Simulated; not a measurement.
# Cd6O: from a guess to a relaxed structure, part 3 of 4

The task: take a trial cell of Cd6O to zero force and stress.

DFT PBE, scalar-relativistic, plane waves, PAW. The steps go on from the part before.

## Step 5: Final relaxation

The end of the coarse run is made exact in the group found at a tolerance of 0.06 Å and reduced to its primitive cell.

Contents of input.yaml:

```yaml
crystal:
  lattice:
    - [7.2886217571, 0.0, 0.0]
    - [0.0, 7.2886217571, 0.0]
    - [0.0, 0.0, 7.2886217571]
  atoms:
    - { symbol: Cd, position: [0.8043521573, 0.5, 0.5] }
    - { symbol: Cd, position: [0.1956478427, 0.5, 0.5] }
    - { symbol: Cd, position: [0.5, 0.5, 0.8043521573] }
    - { symbol: Cd, position: [0.5, 0.5, 0.1956478427] }
    - { symbol: Cd, position: [0.5, 0.1956478427, 0.5] }
    - { symbol: Cd, position: [0.5, 0.8043521573, 0.5] }
    - { symbol: O, position: [0.0, 0.0, 0.0], spin: 1.65 }
basis:
  ecutwfc: 420
kpoints:
  mp_grid: { grid: [6, 6, 6] }
hamiltonian:
  xc: pbe
scf:
  occupations: { method: gaussian, width: 0.1 }
output:
  forces: true
  stress: true
  eigenvalues: true
  populations: true
magnetization:
  spin_polarized: true
relax:
  adjacent_minimum: "off"
  f_tol: 0.01
  max_steps: 80
  cell: { stress_tol: 0.05 }
```

Launch:

```
> dft run input.yaml --threads 1 --pin off --max-ram 2048MiB --backend cpu --events-out ev --progress --plain --runs-dir out
```

Log:

```text
Warning: RAYON_NUM_THREADS=1 ignored (pool sized by the plan → 1); use --threads N
Engine: dft, aarch64-unknown-linux-gnu
Pseudopotentials: kind: paw
Pseudopotential: Cd, paw, valence charge 20, recommended cutoff 420 eV (normal), Cd.paw
Pseudopotential: O, paw, valence charge 6, recommended cutoff 420 eV (normal), O.paw
Functional definition: PBE
  parameter kappa = 0.804
  parameter beta = 0.06672455060314922
  exchange = pbe_x(kappa = kappa, mu = beta*pi^2/3)
  correlation = pbe_c(beta = beta)
Crystal: 7 atoms, lattice volume = 387.201 Å³
Basis set: ecut = 420 eV, 7521 PW (Γ), exchange–correlation on 100×100×100 points (8 copies of the dense FFT grid, shifted against one another)
Bands: 77, of which v1, the nominal top of the filled ones, is band 63 counted from 1 (62 counted from 0)
Symmetry: 48 space group operations
Space group: Pm-3m (ITA 221), of the structure as read, at distance tolerance 7.3e-5 Å
Magnetic group: BNS 221.92 (UNI 1594), of the structure as read, at distance tolerance 7.3e-5 Å
k-points: 20 of 216
Non-local potential: Cd, projectors of the file, l = 0: 3, l = 1: 2, l = 2: 2, l = 3: 1
Non-local potential: O, projectors of the file, l = 0: 2, l = 1: 2, l = 2: 1
PAW form: soft (Blöchl's): semilocal exchange-correlation on the pseudo side does not see the compensation charge
PAW one-centre angular grid: Cd, 590 points (default); XC on 64 Gauss nodes
PAW one-centre angular grid: O, 110 points (default); XC on 64 Gauss nodes
Starting moments: Σ|m| = 1.65 μB on 1 of 7 sites
Initial wavefunctions: pseudopotential atomic-orbital guess
Functional: x = pbe(κ = 0.804, μ = 0.2195149727645171), c = pbe(β = 0.06672455060314922)
SCF iter   1: F=—  HF=-50098.753273 eV  |F-HF|=—  |Δ(HF+E_count)|=         —  Δρ=9.91e-2 (↑9.91e-2 ↓4.84e-2)  dr2=1.83e2  dr2_m=2.36e0  M=0.049 μB ∫|m|=0.066 μB  β_m=0.30  ethr=3.10e-3  ⟨swp⟩=8.2  Hψ=12395  notcnv=0  defer=9
preconditioner: auto → none  [metal: Δε(μ)=0.012 eV  Ē_g=11.686 eV  σ=0.100 eV  W_gap=0.07  n_scr=80 (ndim 8)  ℏωp=16.7 eV  f_vac=0.482  D(μ)=9.76/eV (n_scr^D=80)  sad-step TF]
SCF iter   2: F=—  HF=-50092.362029 eV  |F-HF|=—  |Δ(HF+E_count)|=    6.39e0  Δρ=6.06e-2 (↑2.97e-2 ↓6.06e-2)  dr2=3.77e1  dr2_m=9.51e-1  M=0.002 μB ∫|m|=0.180 μB  β_m=0.30  ethr=3.10e-3  ⟨swp⟩=3.2  Hψ=6885  notcnv=0  defer=235
SCF iter   3: F=—  HF=-50088.339518 eV  |F-HF|=—  |Δ(HF+E_count)|=    4.02e0  Δρ=3.80e-2 (↑1.70e-2 ↓3.80e-2)  dr2=2.23e1  dr2_m=4.07e-1  M=0.004 μB ∫|m|=0.170 μB  β_m=0.30  ethr=3.10e-3  ⟨swp⟩=2.1  Hψ=5417  notcnv=0  defer=280
SCF iter   4: F=—  HF=-50086.656648 eV  |F-HF|=—  |Δ(HF+E_count)|=    1.68e0  Δρ=1.19e-2 (↑1.00e-2 ↓1.19e-2)  dr2=1.50e-1  dr2_m=4.05e-1  M=1.221 μB ∫|m|=1.349 μB  β_m=1.00  ethr=3.10e-3  ⟨swp⟩=2.0  Hψ=5300  notcnv=0  defer=282
SCF iter   5: F=—  HF=-50086.875617 eV  |F-HF|=—  |Δ(HF+E_count)|=   2.19e-1  Δρ=2.20e-2 (↑2.66e-3 ↓2.20e-2)  dr2=3.59e0  dr2_m=5.04e-1  M=1.837 μB ∫|m|=2.269 μB  β_m=1.00  ethr=1.19e-4  ⟨swp⟩=2.3  Hψ=5402  notcnv=0  defer=228
SCF iter   6: F=—  HF=-50086.686676 eV  |F-HF|=—  |Δ(HF+E_count)|=   1.89e-1  Δρ=1.21e-2 (↑5.38e-3 ↓1.21e-2)  dr2=2.84e-1  dr2_m=2.62e-1  M=1.210 μB ∫|m|=1.500 μB  β_m=0.30  ethr=1.19e-4  ⟨swp⟩=2.5  Hψ=5131  notcnv=0  defer=225
SCF iter   7: F=—  HF=-50086.838868 eV  |F-HF|=—  |Δ(HF+E_count)|=   1.52e-1  Δρ=9.28e-3 (↑4.74e-3 ↓9.28e-3)  dr2=1.78e0  dr2_m=1.89e-2  M=1.693 μB ∫|m|=2.193 μB  β_m=1.00  ethr=1.19e-4  ⟨swp⟩=2.0  Hψ=4781  notcnv=0  defer=224
SCF iter   8: F=—  HF=-50086.792822 eV  |F-HF|=—  |Δ(HF+E_count)|=   4.60e-2  Δρ=5.57e-3 (↑5.57e-3 ↓4.66e-3)  dr2=1.40e-2  dr2_m=9.28e-2  M=1.389 μB ∫|m|=1.724 μB  β_m=0.30  ethr=1.19e-4  ⟨swp⟩=1.6  Hψ=3683  notcnv=0  defer=224
SCF iter   9: F=—  HF=-50086.845470 eV  |F-HF|=—  |Δ(HF+E_count)|=   5.26e-2  Δρ=9.24e-3 (↑4.18e-3 ↓9.24e-3)  dr2=2.43e-1  dr2_m=1.59e-1  M=1.193 μB ∫|m|=1.492 μB  β_m=0.30  ethr=1.11e-5  ⟨swp⟩=2.0  Hψ=4128  notcnv=0  defer=224
SCF iter  10: F=—  HF=-50086.885015 eV  |F-HF|=—  |Δ(HF+E_count)|=   3.95e-2  Δρ=9.39e-3 (↑2.28e-3 ↓9.39e-3)  dr2=4.86e-1  dr2_m=1.20e-1  M=1.127 μB ∫|m|=1.395 μB  β_m=0.30  ethr=1.11e-5  ⟨swp⟩=2.0  Hψ=4439  notcnv=0  defer=224
SCF iter  11: F=—  HF=-50086.935005 eV  |F-HF|=—  |Δ(HF+E_count)|=   5.00e-2  Δρ=1.26e-2 (↑8.10e-4 ↓1.26e-2)  dr2=1.42e0  dr2_m=1.47e-1  M=0.989 μB ∫|m|=1.190 μB  β_m=0.30  ethr=1.11e-5  ⟨swp⟩=2.0  Hψ=4083  notcnv=0  defer=224
SCF iter  12: F=—  HF=-50086.973386 eV  |F-HF|=—  |Δ(HF+E_count)|=   3.84e-2  Δρ=1.27e-2 (↑1.96e-3 ↓1.27e-2)  dr2=1.97e0  dr2_m=1.06e-1  M=0.930 μB ∫|m|=1.088 μB  β_m=0.30  ethr=1.11e-5  ⟨swp⟩=2.0  Hψ=4686  notcnv=0  defer=224
SCF iter  13: F=—  HF=-50086.994747 eV  |F-HF|=—  |Δ(HF+E_count)|=   2.14e-2  Δρ=1.22e-2 (↑3.69e-3 ↓1.22e-2)  dr2=2.36e0  dr2_m=6.63e-2  M=0.886 μB ∫|m|=1.024 μB  β_m=0.30  ethr=1.11e-5  ⟨swp⟩=2.0  Hψ=4627  notcnv=0  defer=223
SCF iter  14: F=—  HF=-50087.058685 eV  |F-HF|=—  |Δ(HF+E_count)|=   6.39e-2  Δρ=1.33e-2 (↑5.43e-3 ↓1.33e-2)  dr2=3.24e0  dr2_m=5.61e-2  M=0.810 μB ∫|m|=0.927 μB  β_m=0.30  ethr=1.11e-5  ⟨swp⟩=1.6  Hψ=3828  notcnv=0  defer=223
SCF iter  15: F=—  HF=-50087.045657 eV  |F-HF|=—  |Δ(HF+E_count)|=   1.30e-2  Δρ=1.20e-2 (↑6.76e-3 ↓1.20e-2)  dr2=3.27e0  dr2_m=2.51e-2  M=0.802 μB ∫|m|=0.907 μB  β_m=0.30  ethr=1.11e-5  ⟨swp⟩=2.0  Hψ=4534  notcnv=0  defer=223
Mixer restart at iter 15: flushing history
spin-set hold released at iteration 15 (site moments' squared step at or under half its running peak, from the soft ceiling on): the magnetisation degrees of freedom join the quasi-Newton model from the next iteration; the mixer history was flushed
SCF iter  16: F=—  HF=-50091.208933 eV  |F-HF|=—  |Δ(HF+E_count)|=    4.16e0  Δρ=6.97e-2 (↑6.97e-2 ↓5.31e-2)  dr2=1.29e2  dr2_m=2.52e-1  M=0.654 μB ∫|m|=0.666 μB  β_m=0.15  ethr=1.11e-5  ⟨swp⟩=3.9  Hψ=6705  notcnv=0  defer=235  recentre
SCF iter  17: F=—  HF=-50086.870966 eV  |F-HF|=—  |Δ(HF+E_count)|=    4.34e0  Δρ=6.01e-3 (↑6.01e-3 ↓4.61e-3)  dr2=1.17e0  dr2_m=1.89e-3  M=0.987 μB ∫|m|=1.122 μB  β_m=0.14  ethr=1.11e-5  ⟨swp⟩=4.3  Hψ=8016  notcnv=1  defer=207
SCF iter  18: F=—  HF=-50086.831199 eV  |F-HF|=—  |Δ(HF+E_count)|=   3.98e-2  Δρ=9.28e-3 (↑5.18e-3 ↓9.28e-3)  dr2=1.11e-1  dr2_m=1.84e-1  M=1.414 μB ∫|m|=1.613 μB  β_m=0.25  ethr=1.11e-5  ⟨swp⟩=2.1  Hψ=4961  notcnv=0  defer=189
SCF iter  19: F=—  HF=-50086.864364 eV  |F-HF|=—  |Δ(HF+E_count)|=   3.32e-2  Δρ=5.45e-3 (↑5.45e-3 ↓3.33e-3)  dr2=7.94e-1  dr2_m=4.09e-3  M=1.043 μB ∫|m|=1.198 μB  β_m=0.10  ethr=1.11e-5  ⟨swp⟩=2.0  Hψ=4655  notcnv=0  defer=183  recentre
SCF iter  20: F=—  HF=-50086.833489 eV  |F-HF|=—  |Δ(HF+E_count)|=   3.09e-2  Δρ=6.82e-3 (↑5.09e-3 ↓6.82e-3)  dr2=1.40e-2  dr2_m=1.25e-1  M=1.345 μB ∫|m|=1.536 μB  β_m=0.49  ethr=1.11e-5  ⟨swp⟩=2.0  Hψ=4839  notcnv=0  defer=183
SCF iter  21: F=—  HF=-50086.853139 eV  |F-HF|=—  |Δ(HF+E_count)|=   1.97e-2  Δρ=4.65e-3 (↑4.65e-3 ↓2.67e-3)  dr2=4.87e-2  dr2_m=4.74e-2  M=1.259 μB ∫|m|=1.445 μB  β_m=0.51  ethr=1.11e-5  ⟨swp⟩=2.0  Hψ=4505  notcnv=0  defer=183
SCF iter  22: F=—  HF=-50086.860921 eV  |F-HF|=—  |Δ(HF+E_count)|=   7.78e-3  Δρ=4.18e-3 (↑4.18e-3 ↓3.06e-3)  dr2=1.54e-2  dr2_m=4.64e-2  M=1.295 μB ∫|m|=1.487 μB  β_m=0.76  ethr=1.11e-5  ⟨swp⟩=1.5  Hψ=3136  notcnv=0  defer=183
SCF iter  23: F=—  HF=-50086.866506 eV  |F-HF|=—  |Δ(HF+E_count)|=   5.59e-3  Δρ=3.80e-3 (↑3.80e-3 ↓3.32e-3)  dr2=3.68e-3  dr2_m=4.48e-2  M=1.321 μB ∫|m|=1.517 μB  β_m=0.06  ethr=1.11e-5  ⟨swp⟩=1.5  Hψ=2888  notcnv=0  defer=183
SCF iter  24: F=—  HF=-50086.872151 eV  |F-HF|=—  |Δ(HF+E_count)|=   5.64e-3  Δρ=7.24e-3 (↑3.40e-3 ↓7.24e-3)  dr2=1.33e-1  dr2_m=9.99e-2  M=1.453 μB ∫|m|=1.665 μB  β_m=0.05  ethr=2.92e-6  ⟨swp⟩=2.0  Hψ=4082  notcnv=0  defer=183  recentre
SCF iter  25: F=—  HF=-50086.881104 eV  |F-HF|=—  |Δ(HF+E_count)|=   8.95e-3  Δρ=9.79e-3 (↑3.37e-3 ↓9.79e-3)  dr2=3.92e-1  dr2_m=1.52e-1  M=1.522 μB ∫|m|=1.772 μB  β_m=0.04  ethr=2.92e-6  ⟨swp⟩=2.0  Hψ=3087  notcnv=0  defer=183
SCF iter  26: F=—  HF=-50086.874056 eV  |F-HF|=—  |Δ(HF+E_count)|=   7.05e-3  Δρ=3.38e-3 (↑3.38e-3 ↓3.04e-3)  dr2=7.65e-4  dr2_m=3.65e-2  M=1.335 μB ∫|m|=1.538 μB  β_m=0.04  ethr=2.92e-6  ⟨swp⟩=2.0  Hψ=4531  notcnv=0  defer=183
SCF iter  27: F=—  HF=-50086.879094 eV  |F-HF|=—  |Δ(HF+E_count)|=   5.04e-3  Δρ=2.98e-3 (↑2.98e-3 ↓1.44e-3)  dr2=2.04e-2  dr2_m=1.73e-2  M=1.299 μB ∫|m|=1.501 μB  β_m=0.45  ethr=6.07e-7  ⟨swp⟩=2.0  Hψ=4820  notcnv=0  defer=183
SCF iter  28: F=—  HF=-50086.892598 eV  |F-HF|=—  |Δ(HF+E_count)|=   1.35e-2  Δρ=2.33e-3 (↑7.56e-4 ↓2.33e-3)  dr2=2.34e-2  dr2_m=8.36e-3  M=1.405 μB ∫|m|=1.634 μB  β_m=0.66  ethr=6.07e-7  ⟨swp⟩=3.0  Hψ=5826  notcnv=0  defer=183
SCF iter  29: F=—  HF=-50086.893363 eV  |F-HF|=—  |Δ(HF+E_count)|=   7.65e-4  Δρ=5.80e-4 (↑1.64e-4 ↓5.80e-4)  dr2=1.91e-3  dr2_m=4.74e-4  M=1.371 μB ∫|m|=1.607 μB  β_m=0.59  ethr=6.07e-7  ⟨swp⟩=2.5  Hψ=4836  notcnv=0  defer=184
SCF iter  30: F=—  HF=-50086.893368 eV  |F-HF|=—  |Δ(HF+E_count)|=   4.79e-6  Δρ=1.27e-4 (↑2.79e-5 ↓1.27e-4)  dr2=1.12e-4  dr2_m=1.71e-5  M=1.359 μB ∫|m|=1.600 μB  β_m=0.65  ethr=6.07e-7  ⟨swp⟩=2.0  Hψ=3110  notcnv=0  defer=184
SCF iter  31: F=—  HF=-50086.893358 eV  |F-HF|=—  |Δ(HF+E_count)|=   1.01e-5  Δρ=3.19e-5 (↑1.45e-5 ↓3.19e-5)  dr2=8.83e-6  dr2_m=1.29e-6  M=1.355 μB ∫|m|=1.600 μB  β_m=0.71  ethr=8.86e-8  ⟨swp⟩=1.6  Hψ=2921  notcnv=0  defer=184
SCF iter  32: F=—  HF=-50086.892872 eV  |F-HF|=—  |Δ(HF+E_count)|=   4.86e-4  Δρ=7.96e-6 (↑5.30e-6 ↓7.96e-6)  dr2=3.05e-7  dr2_m=8.40e-8  M=1.353 μB ∫|m|=1.600 μB  β_m=0.67  ethr=7.01e-9  ⟨swp⟩=2.0  Hψ=4461  notcnv=0  defer=184
SCF iter  33: F=—  HF=-50086.892872 eV  |F-HF|=—  |Δ(HF+E_count)|=   2.18e-7  Δρ=2.96e-6 (↑1.97e-6 ↓2.96e-6)  dr2=8.01e-8  dr2_m=1.27e-8  M=1.352 μB ∫|m|=1.601 μB  β_m=0.76  ethr=7.94e-11  ⟨swp⟩=10.1  Hψ=13493  notcnv=0
iter 34 did not close the SCF: its close was put off until two iterations running show no level that it waits for move by more than its bar (scf_convergence_deferred on its scf_iter line)
SCF iter  34: F=-50086.892872 eV  HF=-50086.892872 eV  |F-HF|=2.23e-8  |Δ(HF+E_count)|=   2.54e-8  Δρ=1.50e-6 (↑5.47e-7 ↓1.50e-6)  dr2=2.54e-8  dr2_m=1.54e-9  M=1.352 μB ∫|m|=1.601 μB  β_m=0.75  ethr=6.35e-11  ⟨swp⟩=4.0  Hψ=8148  notcnv=0
SCF iter  35: F=-50086.892872 eV  HF=-50086.892872 eV  |F-HF|=1.02e-10  |Δ(HF+E_count)|=  2.33e-10  Δρ=1.15e-7 (↑7.41e-8 ↓1.15e-7)  dr2=1.47e-10  dr2_m=1.41e-11  M=1.352 μB ∫|m|=1.601 μB  ethr=2.01e-11  ⟨swp⟩=1.0  Hψ=6164  notcnv=0
SCF 1 converged in 35 iterations: F = -50086.892872 eV  dr2 = 1.47e-10
relax step   1: F+E_penalty+E_count = -50086.89287225 eV  Δ(F+E_penalty+E_count) = +0.000e0 eV  max|allowed force component| = 6.531e-3 eV/Å  Δτ_max = 0.0000 Å  P = -0.399 GPa  Ω = 387.201 Å³  (35 SCF iters, dr2 threshold 1.00e-7 eV, accepted)
[... 23 lines left out ...]
relax step   2: F+E_penalty+E_count = -50086.91193793 eV  Δ(F+E_penalty+E_count) = -1.907e-2 eV  max|allowed force component| = 1.019e-2 eV/Å  Δτ_max = 0.0014 Å  P = -0.281 GPa  Ω = 379.456 Å³  energy of the carried Pulay correction = +2.644e-3 eV  (13 SCF iters, dr2 threshold 3.98e-7 eV, accepted)
[... 19 lines left out ...]
relax step   3: F+E_penalty+E_count = -50086.92456884 eV  Δ(F+E_penalty+E_count) = -1.263e-2 eV  max|allowed force component| = 1.667e-1 eV/Å  Δτ_max = 0.0129 Å  P = +0.078 GPa  Ω = 361.973 Å³  energy of the carried Pulay correction = +8.814e-3 eV  (13 SCF iters, dr2 threshold 1.97e-7 eV, accepted)
[... 17 lines left out ...]
relax step   4: F+E_penalty+E_count = -50086.91214128 eV  Δ(F+E_penalty+E_count) = +1.243e-2 eV  max|allowed force component| = 2.702e-1 eV/Å  Δτ_max = 0.0360 Å  P = +0.205 GPa  Ω = 354.924 Å³  energy of the carried Pulay correction = +1.138e-2 eV  (11 SCF iters, dr2 threshold 7.00e-7 eV, rejected (line search))
[... 18 lines left out ...]
relax step   5: F+E_penalty+E_count = -50086.93103105 eV  Δ(F+E_penalty+E_count) = -6.462e-3 eV  max|allowed force component| = 4.412e-3 eV/Å  Δτ_max = 0.0136 Å  P = -0.002 GPa  Ω = 364.423 Å³  energy of the carried Pulay correction = +7.932e-3 eV  (13 SCF iters, accepted)
[... 15 lines left out ...]
relax step   6: F+E_penalty+E_count = -50086.92428348 eV  Δ(F+E_penalty+E_count) = +6.748e-3 eV  max|allowed force component| = 4.433e-3 eV/Å  Δτ_max = 0.0000 Å  P = -0.019 GPa  Ω = 364.423 Å³  stress off target by 1.93e-2 GPa  SCF on the basis re-selected at this cell (its energy is not comparable with the rows above)  (9 SCF iters)
basis re-selected at this cell: Δ(F+E_penalty+E_count) = +6.748e-3 eV, ΔP = -0.017 GPa vs the last step (what re-selecting the basis moved, of the pressure what is left beyond the Pulay correction that the steps carried, after the strain that the cell walked since its last selection, with what the two solves' SCF thresholds leave and, on support functions, any second-order correction that the steps lacked; it is no measure of the basis error at this ecutwfc). The dense FFT grid was sized anew with the basis: this SCF ran on 48×48×48 points, the steps before it on 50×50×50, so part of this shift can come from that change (see relax.cell in the input reference). This SCF's stress stands 1.93e-2 GPa from its target on what of the cell is left free (relax.cell.stress_tol is 5.00e-2 GPa) and its largest allowed force component is 4.43e-3 eV/Å (relax.f_tol is 1.00e-2 eV/Å): within both
SCF converged after 9 iterations
Magnetization: 1.2347 μB (63.6174 up, 62.3826 down)
Absolute magnetization: 1.6859 μB (∫|ρ↑−ρ↓|, with the PAW one-centre terms)
Spin contamination: 0.2009 ħ² per cell (⟨S²⟩ above its minimum at these occupations)
Per-site moments (μB) at R_I (Å): [(-0.006196944791434313, 1.1512821726732143), (-0.006196944791434353, 1.1512821726732143), (-0.006196944791434059, 1.1512821726732143), (-0.006196944791433935, 1.1512821726732143), (-0.006196944791434038, 1.1512821726732143), (-0.006196944791434385, 1.1512821726732143), (1.4534766515924784, 2.1614838964892265)]
Free energy (F): -50086.924283 eV
Harris-Foulkes:  -50086.924283 eV  (|F-HF|=2.91e-11)
Internal energy: -50086.842322 eV  (E = F + TS)
E sigma→0 (E₀):  -50086.883303 eV
Entropy (-TS):   -0.081961 eV (-11.709 meV/atom)
Fermi energy:    2.809426 eV
--- Per-component energies (eV) ---
  E_band       = -3801.131820
  E_kinetic    = 3196.655457
  E_local      = -34608.685495  (includes V_loc(G=0)·N_el)
  E_nonlocal   = 240.552264
  E_hartree    = 16027.527556
  E_xc         = -1128.059892
  E_vxc        = -1414.724043  (∫ρ·V_xc dr)
  E_paw        = -24651.654999  (= ΣΔE_a)
  E_vpaw       = -3269.988218  (= ΣTr[D̂ρ^β])
  E_aug_tail   = 0.002339  (compensation charges beyond the density's cutoff)
  E_ewald      = -9163.179552
  E_smearing   = -0.081961  (= −TS)
  E_closure    = -0.000000  (closes the sum)
  Σ components = -50086.924283   (vs F -50086.924283, Δ=0.00e0)
--- Forces (eV/Å), atoms counted from 1 ---
  atom   1  Cd     0.00443337     0.00000000     0.00000000
  atom   2  Cd    -0.00443337    -0.00000000    -0.00000000
  atom   3  Cd    -0.00000000     0.00000000     0.00443337
  atom   4  Cd     0.00000000    -0.00000000    -0.00443337
  atom   5  Cd     0.00000000    -0.00443337    -0.00000000
  atom   6  Cd    -0.00000000     0.00443337     0.00000000
  atom   7  O     -0.00000000    -0.00000000     0.00000000
  max |Σ_I F_I| component: 1.82e-17 eV/Å
--- Stress (GPa, compression-positive) ---
       -0.019310       0.000000       0.000000
        0.000000      -0.019310      -0.000000
        0.000000      -0.000000      -0.019310
  P = ⅓ Tr σ = -0.0193 GPa (-0.193 kbar)
--- Band table (eV; the first three rows and the last of 40) ---
  k-point 0 ↑: bands = ["-100.2535", "-100.2517", "-100.2517", "-100.2495", "-100.2495", "-100.2495", "-61.3200", "-61.3200", "-61.3200", "-61.3189", "-61.3189", "-61.3189", "-61.3162", "-61.3162", "-61.3162", "-61.3128", "-61.3075", "-61.3075", "-61.3075", "-61.2939", "-61.2939", "-61.2593", "-61.2593", "-61.2593", "-13.9446", "-7.0613", "-6.5499", "-6.5499", "-6.5499", "-6.4203", "-6.4203", "-6.3846", "-6.3846", "-6.3846", "-6.3640", "-6.3640", "-6.3640", "-6.3050", "-6.3050", "-6.3045", "-6.0424", "-6.0424", "-6.0424", "-5.9369", "-5.9369", "-5.9268", "-5.9268", "-5.9268", "-5.8319", "-5.7134", "-5.7134", "-5.7134", "-5.5465", "-5.5465", "-5.5465", "-3.4038", "0.1566", "0.1566", "0.4394", "0.4394", "0.4394", "0.8469", "0.8469", "0.8469", "1.8707", "4.7814", "4.7814", "4.7814", "5.8057", "5.8057", "5.8057", "6.5683", "6.5683", "6.5683", "7.3018", "8.4264", "8.4264"]
[... 3 lines left out ...]
--- Relaxed structure (5 steps of the walk, 4 accepted, 1 SCFs on fresh bases) ---
  F+E_penalty+E_count = -50086.92428348 eV   max|allowed force component| = 4.433e-3 eV/Å   (the final SCF, on the basis selected at the relaxed cell)
  cell:  # Å, volume = 364.4226 Å³
    - [7.1427989818025255, 7.703719777548943e-34, -1.6049416203226967e-33]
    - [3.851859888774472e-34, 7.1427989818025255, 6.419766481290786e-35]
    - [-6.419766481290785e-35, 6.419766481290786e-35, 7.1427989818025255]
  atoms:
    - { symbol: Cd, position: [0.8046293132160863, 0.5, 0.5] }
    - { symbol: Cd, position: [0.19537068678391373, 0.5, 0.5] }
    - { symbol: Cd, position: [0.5, 0.5, 0.8046293132160863] }
    - { symbol: Cd, position: [0.5, 0.5, 0.19537068678391373] }
    - { symbol: Cd, position: [0.5, 0.19537068678391373, 0.5] }
    - { symbol: Cd, position: [0.5, 0.8046293132160863, 0.5] }
    - { symbol: O, position: [9.350169773257904e-20, 4.6750848866289293e-20, 5.525100320561461e-20] }
--- Löwdin populations: 7 sites ---
  site symbol       q [e]    m [muB]
     0     Cd     19.6636    -0.0025
     1     Cd     19.6636    -0.0025
     2     Cd     19.6636    -0.0025
     3     Cd     19.6636    -0.0025
     4     Cd     19.6636    -0.0025
     5     Cd     19.6636    -0.0025
     6      O      6.5067     1.4657
  spilling = 0.011999 (of n_electrons = 126.000000)
```

Run time: 10 min. Hardware: 1 thread of Arm Neoverse V1, shared host; peak memory 1.1 GiB.

Step by step:

```csv
step,E - E(step 1) (eV/cell),largest force component (eV/Å),pressure (GPa),volume (Å³)
1,0.0000,0.0065,-0.40,387.20
2,-0.0191,0.0102,-0.28,379.46
3,-0.0317,0.1667,0.08,361.97
4,-0.0193,0.2702,0.21,354.92
5,-0.0382,0.0044,0.00,364.42
6,-0.0314,0.0044,-0.02,364.42
```

Step 1 is the start. Step 6 repeats the geometry before it on a plane-wave basis chosen anew for that cell, so its energy need not be comparable with the rows above. Step 4 was tried and not accepted.

|  | before | after | change |
| --- | --- | --- | --- |
| a (Å) | 7.289 | 7.143 | -2.0 % |
| b (Å) | 7.289 | 7.143 | -2.0 % |
| c (Å) | 7.289 | 7.143 | -2.0 % |
| volume (Å³/atom) | 55.31 | 52.06 | -5.9 % |
| shortest distance (Å) | 2.852 | 2.791 | -2.1 % |
| space group (0.01 Å) | Pm-3m | Pm-3m | same |

Forces and stress were held to the start's 48 operations: a distortion of lower symmetry was not tested.

Per atom:

```csv
atom,moment in the atom's sphere (μB),Löwdin electrons
Cd1,-0.01,19.66
Cd2,-0.01,19.66
Cd3,-0.01,19.66
Cd4,-0.01,19.66
Cd5,-0.01,19.66
Cd6,-0.01,19.66
O7,1.45,6.51
```

The Löwdin counts miss 1.51 of the 126 electrons, which the atomic orbitals do not span, so they are no charges.

(Part 3 of 4 ends here.)
